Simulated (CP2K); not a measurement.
# C8H8O (acetophenone), step by step, part 2 of 3

CP2K 2026.2. Earlier steps stand in the parts before.

**3. The doublet cation: energy and forces at MNDO (run 2)**

mol.inp

```
&force_eval
  method QUICKSTEP
  &dft
    charge 1
    multiplicity 2
    spin_polarized T
    &qs
      method MNDO
      eps_default 1.0E-10
      &se
        &coulomb
          cutoff [angstrom] 50
          rc_range [angstrom] 0
        &end coulomb
        &exchange
          cutoff [angstrom] 50
          rc_range [angstrom] 0
        &end exchange
      &end se
    &end qs
    # no periodic images
    &poisson
      periodic NONE
      poisson_solver ANALYTIC
    &end poisson
    &scf
      scf_guess ATOMIC
      eps_scf 1.0E-07
      max_scf 80
      added_mos 4
      &diagonalization
        algorithm STANDARD
      &end diagonalization
      &mixing
        method DIRECT_P_MIXING
        alpha 0.4
      &end mixing
    &end scf
    # extra output
    &print
      &moments
        periodic F
        reference COM
        max_moment 1
      &end moments
      &mo ON
        energies T
        occupation_numbers T
        ndigits 6
        &each
          qs_scf 0
        &end each
        add_last NUMERIC
      &end mo
      &hirshfeld OFF
      &end hirshfeld
    &end print
  &end dft
  &subsys
    # box in angstrom
    &cell
      abc [angstrom] 14.9 10.7 12.3
      periodic NONE
    &end cell
    &coord
      C      9.813560     4.582584     4.793427
      C      8.970413     4.517425     6.068162
      O      9.448455     3.995578     7.074061
      C      7.574644     5.087156     6.084902
      C      6.995527     5.709883     4.951130
      C      5.692688     6.234886     4.988873
      C      4.928383     6.152725     6.165001
      C      5.480908     5.540497     7.301389
      C      6.784833     5.015211     7.262127
      H      9.983096     5.635265     4.490034
      H      9.311993     4.045373     3.963610
      H     10.809543     4.115699     4.933374
      H      7.545283     5.800686     4.013147
      H      5.275059     6.707797     4.099327
      H      3.917634     6.560416     6.194235
      H      4.898353     5.470732     8.220739
      H      7.171620     4.548054     8.170249
    &end coord
    &topology
      &center_coordinates
      &end center_coordinates
    &end topology
  &end subsys
  # extra output
  &print
    &forces ON
    &end forces
  &end print
&end force_eval

&global
  project mol
  run_type ENERGY_FORCE
  print_level MEDIUM
&end global
```

Command:

```sh
$ OMP_NUM_THREADS=1 cp2k.psmp -i mol.inp -o mol.out
```

Log:

```text
CP2K| version string:                                       CP2K version 2026.2
 CP2K| Input file name                                                   mol.inp

 GLOBAL| Basis set file name                                           BASIS_SET
 GLOBAL| Potential file name                                           POTENTIAL
 GLOBAL| Coordinate file name                                      __STD_INPUT__
 GLOBAL| Method name                                                        CP2K
 GLOBAL| Project name                                                        mol
 GLOBAL| Run type                                                   ENERGY_FORCE
 GLOBAL| FFT library                                                       FFTW3
 GLOBAL| Diagonalization library                                       ScaLAPACK
 GLOBAL| Global print level                                               MEDIUM
 GLOBAL| Total number of message passing processes                             1
 GLOBAL| Number of threads for this process                                    1
 GLOBAL| CPU model name                                                  UNKNOWN

 CELL| Volume [angstrom^3]:                                          1960.989000
 CELL| Vector a [angstrom]:      14.900     0.000     0.000   |a| =    14.900000
 CELL| Vector b [angstrom]:       0.000    10.700     0.000   |b| =    10.700000
 CELL| Vector c [angstrom]:       0.000     0.000    12.300   |c| =    12.300000
 CELL| Angle (b,c), alpha [degree]:                                    90.000000
 CELL| Angle (a,c), beta  [degree]:                                    90.000000
 CELL| Angle (a,b), gamma [degree]:                                    90.000000
 CELL| Numerically orthorhombic:                                             YES
 CELL| Periodicity                                                          NONE

 GENERATE|  Preliminary Number of Bonds generated:                             0
 GENERATE|  Achieved consistency in connectivity generation.

                                   2008 - 2015

 SEMIEMPIRICAL|                             Coulomb Integral cutoff/taper values
 SEMIEMPIRICAL| Cutoff [a.u.]                                             94.486
 SEMIEMPIRICAL| Taper  [a.u.]                                             94.486
 SEMIEMPIRICAL| Range  [a.u.]                                              0.000

 SEMIEMPIRICAL|                            Exchange Integral cutoff/taper values
 SEMIEMPIRICAL| Cutoff [a.u.]                                             94.486
 SEMIEMPIRICAL| Taper  [a.u.]                                             94.486
 SEMIEMPIRICAL| Range  [a.u.]                                              0.000

 ATOMIC KIND INFORMATION

  1. Atomic kind: C                                     Number of atoms:       8

     Orbital Basis Set                                             Carbon_STO-6G

       Number of orbital shell sets:                                           2
       Number of orbital shells:                                               2
       Number of primitive Cartesian functions:                               12
       Number of Cartesian basis functions:                                    4
       Number of spherical basis functions:                                    4
       Norm type:                                                              2

     AE Potential information for                                         Carbon
       Gaussian exponent of the core charge distribution:               3.373250
       Electronic configuration (s p d ...):                       2   2   0   0

  2. Atomic kind: O                                     Number of atoms:       1

     Orbital Basis Set                                             Oxygen_STO-6G

       Number of orbital shell sets:                                           2
       Number of orbital shells:                                               2
       Number of primitive Cartesian functions:                               12
       Number of Cartesian basis functions:                                    4
       Number of spherical basis functions:                                    4
       Norm type:                                                              2

     AE Potential information for                                         Oxygen
       Gaussian exponent of the core charge distribution:               3.753049
       Electronic configuration (s p d ...):                       2   4   0   0

  3. Atomic kind: H                                     Number of atoms:       8

     Orbital Basis Set                                           Hydrogen_STO-6G

       Number of orbital shell sets:                                           1
       Number of orbital shells:                                               1
       Number of primitive Cartesian functions:                                6
       Number of Cartesian basis functions:                                    1
       Number of spherical basis functions:                                    1
       Norm type:                                                              2

     AE Potential information for                                       Hydrogen
       Gaussian exponent of the core charge distribution:              12.500000
       Electronic configuration (s p d ...):                       1   0   0   0

 MOLECULE KIND INFORMATION

 All atoms are their own molecule, skipping detailed information

 TOTAL NUMBERS AND MAXIMUM NUMBERS

  Total number of            - Atomic kinds:                                   3
                             - Atoms:                                         17
                             - Shell sets:                                    26
                             - Shells:                                        26
                             - Primitive Cartesian functions:                156
                             - Cartesian basis functions:                     44
                             - Spherical basis functions:                     44

  Maximum angular momentum of the orbital basis functions:                     1

 MODULE QUICKSTEP: ATOMIC COORDINATES IN ANGSTROM

   Atom Kind Element         X             Y             Z       Z(eff)     Mass
      1    1 C     6      9.899972      4.580896      4.851253   4.0000  12.0107
      2    1 C     6      9.056825      4.515737      6.125987   4.0000  12.0107
      3    2 O     8      9.534866      3.993890      7.131887   6.0000  15.9994
      4    1 C     6      7.661056      5.085468      6.142727   4.0000  12.0107
      5    1 C     6      7.081939      5.708195      5.008955   4.0000  12.0107
      6    1 C     6      5.779100      6.233198      5.046698   4.0000  12.0107
[... 9 lines of this table left out ...]
     16    3 H     1      4.984765      5.469044      8.278564   1.0000   1.0079
     17    3 H     1      7.258032      4.546366      8.228074   1.0000   1.0079

 SCF PARAMETERS         Density guess:                                    ATOMIC
                        --------------------------------------------------------
                        max_scf:                                              80
                        max_scf_history:                                       0
                        max_diis:                                              4
                        --------------------------------------------------------
                        eps_scf:                                        1.00E-07
                        eps_scf_history:                                0.00E+00
                        eps_diis:                                       1.00E-01
                        eps_eigval:                                     1.00E-05
                        --------------------------------------------------------
                        level_shift [a.u.]:                             0.000000
                        added MOs                                         4    4
                        --------------------------------------------------------
                        Mixing method:                           DIRECT_P_MIXING
                        --------------------------------------------------------
                        No outer SCF

 PW_GRID| Information for grid number                                          1
 PW_GRID| Cutoff [a.u.]                                                      1.0
 PW_GRID| spherical cutoff:                                                   NO
 PW_GRID|   Bounds   1             -7       7                Points:          15
 PW_GRID|   Bounds   2             -4       4                Points:           9
 PW_GRID|   Bounds   3             -6       5                Points:          12
 PW_GRID| Volume element (a.u.^3)   8.169         Volume (a.u.^3)     13233.4099
 PW_GRID| Grid span                                                    FULLSPACE

 POISSON| Solver                                                        ANALYTIC
 POISSON| Periodicity                                                       NONE

 Extrapolation method: initial_guess

 Spin 1

 Number of electrons:                                                         23
 Number of occupied orbitals:                                                 23
 Number of molecular orbitals:                                                27

 Spin 2

 Number of electrons:                                                         22
 Number of occupied orbitals:                                                 22
 Number of molecular orbitals:                                                26

 Number of orbital functions:                                                 44
 Number of independent orbital functions:                                     44

 SCF WAVEFUNCTION OPTIMIZATION

  Step     Update method      Time    Convergence         Total energy    Change
  ------------------------------------------------------------------------------
     1 P_Mix/Diag. 0.40E+00    0.0     0.39887370       -38.4224341338 -3.84E+01
     2 P_Mix/Diag. 0.40E+00    0.0     0.24602874       -43.3292927146 -4.91E+00
     3 P_Mix/Diag. 0.40E+00    0.0     0.14965115       -46.9091049941 -3.58E+00
     4 P_Mix/Diag. 0.40E+00    0.0     0.09075210       -49.2945955842 -2.39E+00
     5 DIIS/Diag.  0.58E-02    0.0     0.09731671       -50.8144698894 -1.52E+00
     6 DIIS/Diag.  0.27E-02    0.0     0.01074312       -53.2300728981 -2.42E+00
     7 DIIS/Diag.  0.35E-02    0.0     0.01038848       -53.2293578844  7.15E-04
     8 DIIS/Diag.  0.48E-02    0.0     0.05282382       -53.2289480811  4.10E-04
     9 DIIS/Diag.  0.47E-02    0.0     0.01677993       -53.2303438128 -1.40E-03
    10 DIIS/Diag.  0.56E-03    0.0     0.00204505       -53.2310102390 -6.66E-04
    11 DIIS/Diag.  0.50E-03    0.0     0.00335072       -53.2310280003 -1.78E-05
    12 DIIS/Diag.  0.26E-03    0.0     0.00094582       -53.2310432560 -1.53E-05
    13 DIIS/Diag.  0.18E-03    0.0     0.00124006       -53.2310451514 -1.90E-06
    14 DIIS/Diag.  0.11E-03    0.0     0.00110693       -53.2310470868 -1.94E-06
    15 DIIS/Diag.  0.43E-04    0.0     0.00050481       -53.2310483042 -1.22E-06
    16 DIIS/Diag.  0.34E-04    0.0     0.00037859       -53.2310487043 -4.00E-07
    17 DIIS/Diag.  0.33E-04    0.0     0.00053006       -53.2310489503 -2.46E-07
    18 DIIS/Diag.  0.27E-04    0.0     0.00099591       -53.2310492186 -2.68E-07
    19 DIIS/Diag.  0.13E-04    0.0     0.00041953       -53.2310495232 -3.05E-07
    20 DIIS/Diag.  0.10E-04    0.0     0.00014597       -53.2310495806 -5.75E-08
    21 DIIS/Diag.  0.75E-05    0.0     0.00009793       -53.2310495949 -1.42E-08
    22 DIIS/Diag.  0.53E-05    0.0     0.00010155       -53.2310496025 -7.59E-09
    23 DIIS/Diag.  0.31E-05    0.0     0.00012447       -53.2310496086 -6.16E-09
    24 DIIS/Diag.  0.17E-05    0.0     0.00004116       -53.2310496128 -4.17E-09
    25 DIIS/Diag.  0.14E-05    0.0     0.00002805       -53.2310496134 -5.95E-10
    26 DIIS/Diag.  0.12E-05    0.0     0.00001416       -53.2310496137 -3.30E-10
    27 DIIS/Diag.  0.11E-05    0.0     0.00001423       -53.2310496139 -1.76E-10
    28 DIIS/Diag.  0.95E-06    0.0     0.00001230       -53.2310496141 -1.85E-10
    29 DIIS/Diag.  0.77E-06    0.0     0.00000575       -53.2310496142 -1.46E-10
    30 DIIS/Diag.  0.70E-06    0.0     0.00000370       -53.2310496142 -2.30E-11
    31 DIIS/Diag.  0.62E-06    0.0     0.00000396       -53.2310496143 -3.01E-11
    32 DIIS/Diag.  0.52E-06    0.0     0.00000543       -53.2310496143 -2.98E-11
    33 DIIS/Diag.  0.46E-06    0.0     0.00000335       -53.2310496143 -2.82E-11
    34 DIIS/Diag.  0.44E-06    0.0     0.00000279       -53.2310496143 -1.73E-11
    35 DIIS/Diag.  0.40E-06    0.0     0.00000383       -53.2310496144 -1.13E-11
    36 DIIS/Diag.  0.38E-06    0.0     0.00000168       -53.2310496143  1.26E-11
    37 DIIS/Diag.  0.36E-06    0.0     0.00000094       -53.2310496143 -7.70E-12
    38 DIIS/Diag.  0.34E-06    0.0     0.00000037       -53.2310496144 -4.72E-12
    39 DIIS/Diag.  0.32E-06    0.0     0.00000050       -53.2310496144 -2.36E-12
    40 DIIS/Diag.  0.30E-06    0.0     0.00000066       -53.2310496144 -2.27E-13
    41 DIIS/Diag.  0.28E-06    0.0     0.00000041       -53.2310496144 -2.86E-12
    42 DIIS/Diag.  0.27E-06    0.0     0.00000030       -53.2310496144 -2.27E-12
    43 DIIS/Diag.  0.26E-06    0.0     0.00000029       -53.2310496144 -1.65E-12
    44 DIIS/Diag.  0.26E-06    0.0     0.00000038       -53.2310496144 -1.44E-12
    45 DIIS/Diag.  0.25E-06    0.0     0.00000032       -53.2310496144 -1.71E-12
    46 DIIS/Diag.  0.24E-06    0.0     0.00000030       -53.2310496144 -1.90E-12
    47 DIIS/Diag.  0.24E-06    0.0     0.00000030       -53.2310496144 -1.05E-12
    48 DIIS/Diag.  0.23E-06    0.0     0.00000031       -53.2310496144 -1.39E-12
    49 DIIS/Diag.  0.22E-06    0.0     0.00000029       -53.2310496144 -1.22E-12
    50 DIIS/Diag.  0.22E-06    0.0     0.00000028       -53.2310496144 -1.25E-12
    51 DIIS/Diag.  0.21E-06    0.0     0.00000028       -53.2310496144 -1.31E-12
    52 DIIS/Diag.  0.21E-06    0.0     0.00000027       -53.2310496144 -1.21E-12
    53 DIIS/Diag.  0.20E-06    0.0     0.00000026       -53.2310496144 -7.25E-13
    54 DIIS/Diag.  0.20E-06    0.0     0.00000026       -53.2310496144 -9.95E-13
    55 DIIS/Diag.  0.19E-06    0.0     0.00000025       -53.2310496144 -8.53E-13
    56 DIIS/Diag.  0.19E-06    0.0     0.00000025       -53.2310496144 -1.05E-12
    57 DIIS/Diag.  0.19E-06    0.0     0.00000024       -53.2310496144 -7.39E-13
    58 DIIS/Diag.  0.18E-06    0.0     0.00000024       -53.2310496144 -9.38E-13
    59 DIIS/Diag.  0.18E-06    0.0     0.00000023       -53.2310496144 -5.83E-13
    60 DIIS/Diag.  0.17E-06    0.0     0.00000023       -53.2310496144 -7.53E-13
    61 DIIS/Diag.  0.17E-06    0.0     0.00000022       -53.2310496144 -6.11E-13
    62 DIIS/Diag.  0.17E-06    0.0     0.00000022       -53.2310496144 -9.52E-13
    63 DIIS/Diag.  0.16E-06    0.0     0.00000021       -53.2310496144 -5.40E-13
    64 DIIS/Diag.  0.16E-06    0.0     0.00000021       -53.2310496144 -5.97E-13
    65 DIIS/Diag.  0.15E-06    0.0     0.00000020       -53.2310496144 -6.11E-13
    66 DIIS/Diag.  0.15E-06    0.0     0.00000020       -53.2310496144 -3.27E-13
    67 DIIS/Diag.  0.15E-06    0.0     0.00000019       -53.2310496144 -5.40E-13
    68 DIIS/Diag.  0.14E-06    0.0     0.00000019       -53.2310496144 -7.96E-13
    69 DIIS/Diag.  0.14E-06    0.0     0.00000019       -53.2310496144 -2.56E-13
    70 DIIS/Diag.  0.14E-06    0.0     0.00000018       -53.2310496144 -6.82E-13
    71 DIIS/Diag.  0.14E-06    0.0     0.00000018       -53.2310496144 -1.42E-13
    72 DIIS/Diag.  0.13E-06    0.0     0.00000018       -53.2310496144 -5.68E-13
    73 DIIS/Diag.  0.13E-06    0.0     0.00000017       -53.2310496144 -4.12E-13
    74 DIIS/Diag.  0.13E-06    0.0     0.00000017       -53.2310496144 -6.39E-13
    75 DIIS/Diag.  0.12E-06    0.0     0.00000016       -53.2310496144 -2.56E-13
    76 DIIS/Diag.  0.12E-06    0.0     0.00000016       -53.2310496144 -2.56E-13
    77 DIIS/Diag.  0.12E-06    0.0     0.00000016       -53.2310496144 -5.83E-13
    78 DIIS/Diag.  0.12E-06    0.0     0.00000015       -53.2310496144 -2.42E-13
    79 DIIS/Diag.  0.11E-06    0.0     0.00000015       -53.2310496144 -3.69E-13
    80 DIIS/Diag.  0.11E-06    0.0     0.00000015       -53.2310496144 -1.99E-13

  Leaving inner SCF loop after reaching    80 steps.

  Core-core repulsion energy [eV]:                           4887.38636867145306
  Core Hamiltonian energy [eV]:                             -2233.17907106532311
  Two-electron integral energy [eV]:                        -8205.39564350152250
  Electronic energy [eV]:                                   -6335.87689281608436

  Total energy [eV]:                                        -1448.49052414463199

  Atomic reference energy [eV]:                              1457.06506501105082
  Heat of formation [kcal/mol]:                               197.73362545302027

 *******************************************************************************
 *   ___                                                                       *
 *  /   \                                                                      *
 * [ABORT]                                                                     *
 *  \___/     SCF run NOT converged. To continue the calculation regardless,   *
 *    |             please set the keyword IGNORE_CONVERGENCE_FAILURE.         *
 *  O/|                                                                        *
 * /| |                                                                        *
 * / \                                                            qs_scf.F:702 *
 *******************************************************************************

 ===== Routine Calling Stack =====

            4 scf_env_do_scf
            3 qs_energies
            2 qs_forces
            1 CP2K

Program received signal SIGABRT: Process abort signal.

Backtrace for this error:
#0  0x4bf8945af957 in ???
#1  0x4bf8b4e64cac in __pthread_kill_implementation
#2  0x4bf8b4e0bfb7 in raise
#3  0x4bf8b4df5d37 in abort
#4  0x4bf894c82d83 in ???
#5  0x4bf894c84297 in ???
#6  0x4bf895b599ab in ???
#7  0x4bf895b63c7b in ???
#8  0x4bf8959d555b in ???
#9  0x4bf894864d13 in ???
#10  0x4bf89465a0cf in ???
#11  0x4bf894f3745f in ???
#12  0x4bf894f39d0b in ???
#13  0x4bf894650db3 in ???
#14  0x4bf89464ef13 in ???
#15  0x4bf8b4df6573 in __libc_start_call_main
#16  0x4bf8b4df6657 in __libc_start_main_impl
#17  0x4bf89464f06f in ???
#18  0xffffffffffffffff in ???
```

It took 0.5 s on 1 thread of Arm Neoverse V1, shared host.

The iterations ended before the threshold was met.

[end of part 2 of 3]
